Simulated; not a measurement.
# CBrClI: rigid scan of one bond length

How does the energy of CBrClI change as one bond is stretched? Aim: a rigid scan of one bond length, for CBrClI, run from a script.

Program: the Python package of the program. Level of theory: PBE/def2-SVP. These are calculated values, not measurements.

## Step 1: The system

Bond lengths: Cl1–C2 1.670 Å, C2–Br3 1.835 Å, C2–I4 2.032 Å. Angles: Cl1–C2–Br3 120.3°, Cl1–C2–I4 121.3°, Br3–C2–I4 118.4°.

cbrcli.xyz, read by the script:

```xyz
4

Cl   -1.58630    0.17320    0.67290
C    -0.05360    0.03060    0.02590
Br    1.12350    1.43520    0.11790
I     0.57190   -1.69930   -0.83690
```

## Step 2: Script

File cbrcli_scan.py:

```python
"""Potential curve of CBrClI along one bond."""

import dft as az
import numpy as np

BASIS = "def2-SVP"
FUNCTIONAL = "pbe"


def main() -> None:
    system = az.Crystal.molecule_from_extxyz("cbrcli.xyz")

    symbols = [site.symbol for site in system.cartesian_sites]
    start = np.array([site.position_ang for site in system.cartesian_sites])
    axis = (start[0] - start[1]) / np.linalg.norm(start[0] - start[1])
    moving = [0]
    lengths, energies = [1.469, 1.536, 1.603, 1.67, 1.737, 1.803, 1.87, 1.97], []
    for length in lengths:
        xyz = start.copy()
        xyz[moving] += (length - np.linalg.norm(start[0] - start[1])) * axis
        point = az.Crystal.molecule()
        for symbol, place in zip(symbols, xyz):
            point = point.atom(symbol, place.tolist())
        calculation = point.calculation().basis(gaussian=BASIS).functional(FUNCTIONAL).spin("collinear", total=1)
        rep = calculation.run(threads=1, backend="cpu").report
        energies.append(rep["free_energy_ev"])
        print(f"r = {length:6.3f} A  E = {energies[-1]:.5f} eV  <S^2> = {abs(rep['mean_field']['state']['spin_squared']):.3f}")

    # quartic fit about the minimum
    fit = np.polynomial.Polynomial.fit(lengths, np.array(energies) - min(energies), 4).convert()
    roots = [r.real for r in fit.deriv().roots() if abs(r.imag) < 1e-9 and fit.deriv(2)(r.real) > 0]
    r_e = min(roots, key=lambda r: abs(r - lengths[int(np.argmin(energies))]))
    print(f"minimum of the fit at {r_e:.4f} A, force constant {fit.deriv(2)(r_e):.2f} eV/A^2")


if __name__ == "__main__":
    main()
```

## Step 3: Launch

The run is started by

```sh
> python cbrcli_scan.py
```

Standard output:

```text
r =  1.469 A  E = -91673.29695 eV  <S^2> = 0.753
r =  1.536 A  E = -91673.91982 eV  <S^2> = 0.753
r =  1.603 A  E = -91674.26994 eV  <S^2> = 0.753
r =  1.670 A  E = -91674.42664 eV  <S^2> = 0.753
r =  1.737 A  E = -91674.44767 eV  <S^2> = 0.753
r =  1.803 A  E = -91674.37676 eV  <S^2> = 0.754
r =  1.870 A  E = -91674.24213 eV  <S^2> = 0.754
r =  1.970 A  E = -91673.97032 eV  <S^2> = 0.754
minimum of the fit at 1.7142 A, force constant 23.36 eV/A^2
```

Run time: 41 s. Hardware: 1 thread of Arm Neoverse V1, shared host; peak memory 0.22 GiB.

## Step 4: The engine's runs

The 8 runs, in the order started:

```
run  distance (Å)  energy from run 5 (eV)  <S²>  SCF cycles  CPU time (s)
  1          1.47                  1.1507  0.75          22           5.2
  2          1.54                  0.5279  0.75          22           5.1
  3          1.60                  0.1777  0.75          22           4.9
  4          1.67                  0.0210  0.75          21             5
  5          1.74                  0.0000  0.75          21             5
  6          1.80                  0.0709  0.75          23           5.1
  7          1.87                  0.2055  0.75          23             5
  8          1.97                  0.4774  0.75          23           5.1
```

## Step 5: What came out

| quantity | value |
| --- | --- |
| bond length at the fit's minimum | 1.7142 Å |
| runs compared | 8 |
| range of energy | 1.151 eV |
| lowest point, distance (Å) | 1.74 |

In words: The lowest point, at 1.74, lies inside the range. The ends stand 1.15 and 0.477 eV above it. The distance scanned is the script's pair 1, 0. The rest of the molecule is held rigid at a force-field or estimated start geometry, and the basis set is modest; single-reference methods fail as a bond breaks. def2 sets replace the cores of elements past krypton by effective core potentials. The run takes the species as open-shell (spin multiplicity 2), which needn't be its ground state. 
